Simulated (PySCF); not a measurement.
# Ge⁺, Ge²⁺: excitation energies in x2c-TZVPPall plus 1 even-tempered diffuse shell per l, part 2 of 3

Wanted: the excitation energy of germanium, up a ladder of methods.

PySCF 2.14.0; x2c-TZVPPall plus 1 even-tempered diffuse shell per l, the spin-free X2C one-electron Hamiltonian (Gaussian nucleus). The scripts are equivalent inputs of a driver's runs.

**4. Ge²⁺ [Ar] 3d10 4s1 5s1: the ladder of methods**

#### UHF

Input file input.py:

```python
from pyscf import gto, scf, dft, mp, cc
import basis_set_exchange as bse
mol = gto.M(atom="Ge 0 0 0", charge=2, spin=2, symmetry="D2h",
            basis=gto.basis.parse(bse.get_basis("x2c-TZVPPall", elements=["Ge"], fmt="nwchem", augment_diffuse=1)),
            nucmod="G")
mf = scf.UHF(mol).sfx2c1e()
mf.irrep_nelec = {'Ag': (7, 5), 'B1g': (1, 1), 'B2g': (1, 1), 'B3g': (1, 1), 'B1u': (2, 2), 'B2u': (2, 2), 'B3u': (2, 2)}
mf.kernel()
```

The log of the run:

```text
damping factor = 0
level_shift factor = 0
DIIS = <class 'pyscf.scf.diis.CDIIS'>
diis_start_cycle = 1
diis_space = 10
diis_damp = 0
SCF conv_tol = 1e-09
SCF conv_tol_grad = None
number electrons alpha = 16  beta = 14
cycle= 1 E= -2095.54847698352  delta_E= -7e-11  |g|= 2.94e-06  |ddm|= 0.000101
converged SCF energy = -2095.54847698352  <S^2> = 2.0003742  2S+1 = 3.0002494
```

CPU time 0.21 s on a shared host, the integrals not counted.

The occupied shells:

```
shell  electrons  mean orbital energy (eV)  spread (eV)  rms radius (bohr)
 1s α          1                  -11206.8            0             0.0542
 1s β          1                  -11206.6            0             0.0542
 2s α          1                   -1481.0            0              0.227
 2s β          1                   -1480.7            0              0.227
 2p α          3                   -1292.9            0              0.203
 2p β          3                   -1292.9            0              0.203
 3s α          1                   -228.60            0              0.668
 3s β          1                   -227.80            0              0.668
 3p α          3                   -168.64            0              0.700
 3p β          3                   -168.36            0              0.700
 3d α          5                   -70.384            0              0.803
 3d β          5                   -70.179            0              0.803
 4s α          1                   -38.462            0               2.01
 5s α          1                   -13.973            0               4.90
```

⟨S²⟩ = 2.000, ⟨L²⟩ = 0.00.

#### LDA

input.py differs from the last one in:

```diff
@@ -5,3 +5,3 @@
             nucmod="G")
-mf = scf.UHF(mol).sfx2c1e()
+mf = dft.UKS(mol, xc="LDA,VWN").sfx2c1e()
 mf.irrep_nelec = {'Ag': (7, 5), 'B1g': (1, 1), 'B2g': (1, 1), 'B3g': (1, 1), 'B1u': (2, 2), 'B2u': (2, 2), 'B3u': (2, 2)}
```

The log of the run:

```text
damping factor = 0
level_shift factor = 0
DIIS = <class 'pyscf.scf.diis.CDIIS'>
diis_start_cycle = 1
diis_space = 10
diis_damp = 0
SCF conv_tol = 1e-09
SCF conv_tol_grad = None
number electrons alpha = 16  beta = 14
XC functionals = LDA,VWN
    P. A. M. Dirac.,  Math. Proc. Cambridge Philos. Soc. 26, 376 (1930)
    F. Bloch.,  Z. Phys. 57, 545 (1929)
    S. H. Vosko, L. Wilk, and M. Nusair.,  Can. J. Phys. 58, 1200 (1980)
cycle= 1 E= -2093.80034807169  delta_E= -0.00753  |g|= 0.259  |ddm|= 0.782
cycle= 2 E= -2093.79687235529  delta_E= 0.00348  |g|= 0.308  |ddm|= 0.268
cycle= 3 E= -2093.80811459705  delta_E= -0.0112  |g|= 0.00076  |ddm|= 0.145
cycle= 4 E= -2093.80811465624  delta_E= -5.92e-08  |g|= 7.23e-05  |ddm|= 0.000403
cycle= 5 E= -2093.80811465692  delta_E= -6.79e-10  |g|= 7.77e-07  |ddm|= 8.05e-05
converged SCF energy = -2093.80811465692  <S^2> = 2.000379  2S+1 = 3.0002527
```

CPU time 0.45 s on a shared host, the integrals not counted.

#### PBE

input.py differs from the last one in:

```diff
@@ -5,3 +5,3 @@
             nucmod="G")
-mf = dft.UKS(mol, xc="LDA,VWN").sfx2c1e()
+mf = dft.UKS(mol, xc="PBE").sfx2c1e()
 mf.irrep_nelec = {'Ag': (7, 5), 'B1g': (1, 1), 'B2g': (1, 1), 'B3g': (1, 1), 'B1u': (2, 2), 'B2u': (2, 2), 'B3u': (2, 2)}
```

The log of the run:

```text
damping factor = 0
level_shift factor = 0
DIIS = <class 'pyscf.scf.diis.CDIIS'>
diis_start_cycle = 1
diis_space = 10
diis_damp = 0
SCF conv_tol = 1e-09
SCF conv_tol_grad = None
number electrons alpha = 16  beta = 14
XC functionals = PBE
    J. P. Perdew, K. Burke, and M. Ernzerhof.,  Phys. Rev. Lett. 77, 3865 (1996)
    J. P. Perdew, K. Burke, and M. Ernzerhof.,  Phys. Rev. Lett. 78, 1396 (1997)
    J. P. Perdew, K. Burke, and M. Ernzerhof.,  Phys. Rev. Lett. 77, 3865 (1996)
    J. P. Perdew, K. Burke, and M. Ernzerhof.,  Phys. Rev. Lett. 78, 1396 (1997)
cycle= 1 E= -2096.82597551046  delta_E= -0.00667  |g|= 0.213  |ddm|= 0.672
cycle= 2 E= -2096.82369037408  delta_E= 0.00229  |g|= 0.254  |ddm|= 0.253
cycle= 3 E= -2096.83135791442  delta_E= -0.00767  |g|= 0.000214  |ddm|= 0.116
cycle= 4 E= -2096.83135793828  delta_E= -2.39e-08  |g|= 9.48e-05  |ddm|= 0.00168
cycle= 5 E= -2096.83135793958  delta_E= -1.3e-09  |g|= 4.31e-06  |ddm|= 0.000254
cycle= 6 E= -2096.83135793958  delta_E= -1.82e-12  |g|= 1.17e-07  |ddm|= 1.02e-05
converged SCF energy = -2096.83135793958  <S^2> = 2.000377  2S+1 = 3.0002513
```

It used 0.86 s of CPU time after the integrals (shared host).

#### PBE0

input.py differs from the last one in:

```diff
@@ -5,3 +5,3 @@
             nucmod="G")
-mf = dft.UKS(mol, xc="PBE").sfx2c1e()
+mf = dft.UKS(mol, xc="PBE0").sfx2c1e()
 mf.irrep_nelec = {'Ag': (7, 5), 'B1g': (1, 1), 'B2g': (1, 1), 'B3g': (1, 1), 'B1u': (2, 2), 'B2u': (2, 2), 'B3u': (2, 2)}
```

The log of the run:

```text
damping factor = 0
level_shift factor = 0
DIIS = <class 'pyscf.scf.diis.CDIIS'>
diis_start_cycle = 1
diis_space = 10
diis_damp = 0
SCF conv_tol = 1e-09
SCF conv_tol_grad = None
number electrons alpha = 16  beta = 14
XC functionals = PBE0
    C. Adamo and V. Barone.,  J. Chem. Phys. 110, 6158 (1999)
    M. Ernzerhof and G. E. Scuseria.,  J. Chem. Phys. 110, 5029 (1999)
cycle= 1 E= -2096.86485790195  delta_E= -0.0046  |g|= 0.122  |ddm|= 0.475
cycle= 2 E= -2096.86485107765  delta_E= 6.82e-06  |g|= 0.121  |ddm|= 0.189
cycle= 3 E= -2096.86656638053  delta_E= -0.00172  |g|= 0.000966  |ddm|= 0.0474
cycle= 4 E= -2096.866566852  delta_E= -4.71e-07  |g|= 6.93e-05  |ddm|= 0.0122
cycle= 5 E= -2096.86656685421  delta_E= -2.21e-09  |g|= 1.4e-06  |ddm|= 0.000759
cycle= 6 E= -2096.86656685421  delta_E= -2.73e-12  |g|= 1.19e-07  |ddm|= 2.81e-05
converged SCF energy = -2096.86656685421  <S^2> = 2.0003456  2S+1 = 3.0002304
```

It used 0.93 s of CPU time after the integrals (shared host).

#### r2SCAN

input.py differs from the last one in:

```diff
@@ -5,3 +5,3 @@
             nucmod="G")
-mf = dft.UKS(mol, xc="PBE0").sfx2c1e()
+mf = dft.UKS(mol, xc="R2SCAN").sfx2c1e()
 mf.irrep_nelec = {'Ag': (7, 5), 'B1g': (1, 1), 'B2g': (1, 1), 'B3g': (1, 1), 'B1u': (2, 2), 'B2u': (2, 2), 'B3u': (2, 2)}
```

The log of the run:

```text
damping factor = 0
level_shift factor = 0
DIIS = <class 'pyscf.scf.diis.CDIIS'>
diis_start_cycle = 1
diis_space = 10
diis_damp = 0
SCF conv_tol = 1e-09
SCF conv_tol_grad = None
number electrons alpha = 16  beta = 14
XC functionals = R2SCAN
    J. W. Furness, A. D. Kaplan, J. Ning, J. P. Perdew, and J. Sun.,  J. Phys. Chem. Lett. 11, 8208-8215 (2020)
    J. W. Furness, A. D. Kaplan, J. Ning, J. P. Perdew, and J. Sun.,  J. Phys. Chem. Lett. 11, 9248-9248 (2020)
    J. W. Furness, A. D. Kaplan, J. Ning, J. P. Perdew, and J. Sun.,  J. Phys. Chem. Lett. 11, 8208-8215 (2020)
    J. W. Furness, A. D. Kaplan, J. Ning, J. P. Perdew, and J. Sun.,  J. Phys. Chem. Lett. 11, 9248-9248 (2020)
cycle= 1 E= -2097.08757185789  delta_E= -0.00545  |g|= 0.135  |ddm|= 0.446
cycle= 2 E= -2097.08709033717  delta_E= 0.000482  |g|= 0.15  |ddm|= 0.202
cycle= 3 E= -2097.08975633197  delta_E= -0.00267  |g|= 0.000501  |ddm|= 0.0635
cycle= 4 E= -2097.08975666147  delta_E= -3.29e-07  |g|= 2.11e-05  |ddm|= 0.011
cycle= 5 E= -2097.08975666191  delta_E= -4.4e-10  |g|= 7.54e-06  |ddm|= 0.000382
converged SCF energy = -2097.08975666191  <S^2> = 2.0009269  2S+1 = 3.0006179
```

CPU time 1.5 s on a shared host, the integrals not counted.

#### r2SCAN0

input.py differs from the last one in:

```diff
@@ -5,3 +5,3 @@
             nucmod="G")
-mf = dft.UKS(mol, xc="R2SCAN").sfx2c1e()
+mf = dft.UKS(mol, xc="HYB_MGGA_XC_R2SCAN0").sfx2c1e()
 mf.irrep_nelec = {'Ag': (7, 5), 'B1g': (1, 1), 'B2g': (1, 1), 'B3g': (1, 1), 'B1u': (2, 2), 'B2u': (2, 2), 'B3u': (2, 2)}
```

The log of the run:

```text
damping factor = 0
level_shift factor = 0
DIIS = <class 'pyscf.scf.diis.CDIIS'>
diis_start_cycle = 1
diis_space = 10
diis_damp = 0
SCF conv_tol = 1e-09
SCF conv_tol_grad = None
number electrons alpha = 16  beta = 14
XC functionals = HYB_MGGA_XC_R2SCAN0
    M. Bursch, H. Neugebauer, S. Ehlert, and S. Grimme.,  J. Chem. Phys. 156, 134105 (2022)
cycle= 1 E= -2097.06399568332  delta_E= -0.0035  |g|= 0.0802  |ddm|= 0.358
cycle= 2 E= -2097.06409004603  delta_E= -9.44e-05  |g|= 0.0755  |ddm|= 0.155
cycle= 3 E= -2097.06475570053  delta_E= -0.000666  |g|= 0.00104  |ddm|= 0.0272
cycle= 4 E= -2097.06475656614  delta_E= -8.66e-07  |g|= 0.000127  |ddm|= 0.0174
cycle= 5 E= -2097.06475657395  delta_E= -7.81e-09  |g|= 4.3e-06  |ddm|= 0.00156
cycle= 6 E= -2097.06475657396  delta_E= -7.73e-12  |g|= 1.9e-07  |ddm|= 2.33e-05
converged SCF energy = -2097.06475657396  <S^2> = 2.0006789  2S+1 = 3.0004526
```

It used 1.8 s of CPU time after the integrals (shared host).

#### BLYP

input.py differs from the last one in:

```diff
@@ -5,3 +5,3 @@
             nucmod="G")
-mf = dft.UKS(mol, xc="HYB_MGGA_XC_R2SCAN0").sfx2c1e()
+mf = dft.UKS(mol, xc="BLYP").sfx2c1e()
 mf.irrep_nelec = {'Ag': (7, 5), 'B1g': (1, 1), 'B2g': (1, 1), 'B3g': (1, 1), 'B1u': (2, 2), 'B2u': (2, 2), 'B3u': (2, 2)}
```

The log of the run:

```text
damping factor = 0
level_shift factor = 0
DIIS = <class 'pyscf.scf.diis.CDIIS'>
diis_start_cycle = 1
diis_space = 10
diis_damp = 0
SCF conv_tol = 1e-09
SCF conv_tol_grad = None
number electrons alpha = 16  beta = 14
XC functionals = BLYP
    A. D. Becke.,  Phys. Rev. A 38, 3098 (1988)
    C. Lee, W. Yang, and R. G. Parr.,  Phys. Rev. B 37, 785 (1988)
    B. Miehlich, A. Savin, H. Stoll, and H. Preuss.,  Chem. Phys. Lett. 157, 200 (1989)
cycle= 1 E= -2097.21450315632  delta_E= -0.00721  |g|= 0.238  |ddm|= 0.706
cycle= 2 E= -2097.21135242346  delta_E= 0.00315  |g|= 0.288  |ddm|= 0.268
cycle= 3 E= -2097.22123843743  delta_E= -0.00989  |g|= 0.000613  |ddm|= 0.133
cycle= 4 E= -2097.22123850749  delta_E= -7.01e-08  |g|= 0.000122  |ddm|= 0.000665
cycle= 5 E= -2097.2212385094  delta_E= -1.91e-09  |g|= 5.48e-07  |ddm|= 0.000175
cycle= 6 E= -2097.2212385094  delta_E= 4.55e-13  |g|= 7.99e-08  |ddm|= 6.32e-06
converged SCF energy = -2097.2212385094  <S^2> = 2.0002115  2S+1 = 3.000141
```

It used 0.85 s of CPU time after the integrals (shared host).

#### PBEsol

input.py differs from the last one in:

```diff
@@ -5,3 +5,3 @@
             nucmod="G")
-mf = dft.UKS(mol, xc="BLYP").sfx2c1e()
+mf = dft.UKS(mol, xc="PBEsol").sfx2c1e()
 mf.irrep_nelec = {'Ag': (7, 5), 'B1g': (1, 1), 'B2g': (1, 1), 'B3g': (1, 1), 'B1u': (2, 2), 'B2u': (2, 2), 'B3u': (2, 2)}
```

The log of the run:

```text
damping factor = 0
level_shift factor = 0
DIIS = <class 'pyscf.scf.diis.CDIIS'>
diis_start_cycle = 1
diis_space = 10
diis_damp = 0
SCF conv_tol = 1e-09
SCF conv_tol_grad = None
number electrons alpha = 16  beta = 14
XC functionals = PBEsol
    J. P. Perdew, A. Ruzsinszky, G. I. Csonka, O. A. Vydrov, G. E. Scuseria, L. A. Constantin, X. Zhou, and K. Burke.,  Phys. Rev. Lett. 100, 136406 (2008)
    J. P. Perdew, A. Ruzsinszky, G. I. Csonka, O. A. Vydrov, G. E. Scuseria, L. A. Constantin, X. Zhou, and K. Burke.,  Phys. Rev. Lett. 100, 136406 (2008)
cycle= 1 E= -2095.25872245726  delta_E= -0.00661  |g|= 0.231  |ddm|= 0.674
cycle= 2 E= -2095.25612757754  delta_E= 0.00259  |g|= 0.273  |ddm|= 0.276
cycle= 3 E= -2095.26497477441  delta_E= -0.00885  |g|= 0.000404  |ddm|= 0.124
cycle= 4 E= -2095.26497483332  delta_E= -5.89e-08  |g|= 7.98e-05  |ddm|= 0.00329
cycle= 5 E= -2095.26497483455  delta_E= -1.23e-09  |g|= 8.44e-06  |ddm|= 0.000407
cycle= 6 E= -2095.26497483456  delta_E= -1.32e-11  |g|= 1.69e-07  |ddm|= 2.02e-05
converged SCF energy = -2095.26497483456  <S^2> = 2.0005033  2S+1 = 3.0003355
```

It used 0.84 s of CPU time after the integrals (shared host).

#### B3LYP

input.py differs from the last one in:

```diff
@@ -5,3 +5,3 @@
             nucmod="G")
-mf = dft.UKS(mol, xc="PBEsol").sfx2c1e()
+mf = dft.UKS(mol, xc="B3LYP").sfx2c1e()
 mf.irrep_nelec = {'Ag': (7, 5), 'B1g': (1, 1), 'B2g': (1, 1), 'B3g': (1, 1), 'B1u': (2, 2), 'B2u': (2, 2), 'B3u': (2, 2)}
```

The log of the run:

```text
damping factor = 0
level_shift factor = 0
DIIS = <class 'pyscf.scf.diis.CDIIS'>
diis_start_cycle = 1
diis_space = 10
diis_damp = 0
SCF conv_tol = 1e-09
SCF conv_tol_grad = None
number electrons alpha = 16  beta = 14
XC functionals = B3LYP
    P. J. Stephens, F. J. Devlin, C. F. Chabalowski, and M. J. Frisch.,  J. Phys. Chem. 98, 11623 (1994)
cycle= 1 E= -2097.16027329734  delta_E= -0.00595  |g|= 0.156  |ddm|= 0.559
cycle= 2 E= -2097.1599315732  delta_E= 0.000342  |g|= 0.165  |ddm|= 0.213
cycle= 3 E= -2097.16310959325  delta_E= -0.00318  |g|= 0.00067  |ddm|= 0.069
cycle= 4 E= -2097.16310975928  delta_E= -1.66e-07  |g|= 1.24e-05  |ddm|= 0.0068
cycle= 5 E= -2097.16310975957  delta_E= -2.81e-10  |g|= 4.92e-06  |ddm|= 0.000297
converged SCF energy = -2097.16310975957  <S^2> = 2.0001859  2S+1 = 3.000124
```

CPU time 0.85 s on a shared host, the integrals not counted.

**5. Ge²⁺ [Ar] 3d10 4s1 5s1, continued**

#### MP2 (valence)

input.py, as its differences from that of step 4:

```diff
@@ -5,4 +5,5 @@
             nucmod="G")
-mf = dft.UKS(mol, xc="B3LYP").sfx2c1e()
+mf = scf.UHF(mol).sfx2c1e()
 mf.irrep_nelec = {'Ag': (7, 5), 'B1g': (1, 1), 'B2g': (1, 1), 'B3g': (1, 1), 'B1u': (2, 2), 'B2u': (2, 2), 'B3u': (2, 2)}
 mf.kernel()
+mp.UMP2(mf, frozen=14).kernel()
```

No log was kept for this step.

It used 0.02 s of CPU time after the integrals (shared host).

With 2 electrons correlated, the MP2 correlation energy is -0.00388 hartree (-0.00388 same spin, 0.00000 opposite spin); the SCS form gives -0.00129. Largest pairs of shells: 4s-5s -0.0039, 4s-4s 0.0000, 5s-5s 0.0000.

#### MP2 (valence and next inner shell)

input.py differs from the last one in:

```diff
@@ -8,2 +8,2 @@
 mf.kernel()
-mp.UMP2(mf, frozen=14).kernel()
+mp.UMP2(mf, frozen=5).kernel()
```

The driver printed no log here.

CPU time 0.09 s on a shared host, the integrals not counted.

With 20 electrons correlated, the MP2 correlation energy is -0.26199 hartree (-0.09091 same spin, -0.17108 opposite spin); the SCS form gives -0.23560. Largest pairs of shells: 3d-3d -0.1036, 3p-3d -0.0845, 3p-3p -0.0219, 3s-3d -0.0200, 3s-3p -0.0114.

Radial density 4πr²ρ of Ge²⁺ at UHF:

```
r (bohr)  density  spin density
0.000739    0.248         0.000
 0.00124    0.616         0.001
 0.00209     1.52         0.001
 0.00352     3.64         0.003
 0.00591     8.22         0.007
 0.00995     16.8         0.013
  0.0167     29.3         0.021
  0.0281     38.9         0.021
  0.0473     35.8         0.004
  0.0796     32.4         0.007
   0.134     45.0         0.057
   0.225     33.1        -0.014
   0.379     24.2         0.070
   0.637     26.0         0.012
    1.07     7.47         0.318
    1.80     1.21         0.732
    3.03    0.269         0.266
    5.10    0.229         0.229
    8.58   0.0178         0.018
```

[end of part 2 of 3]
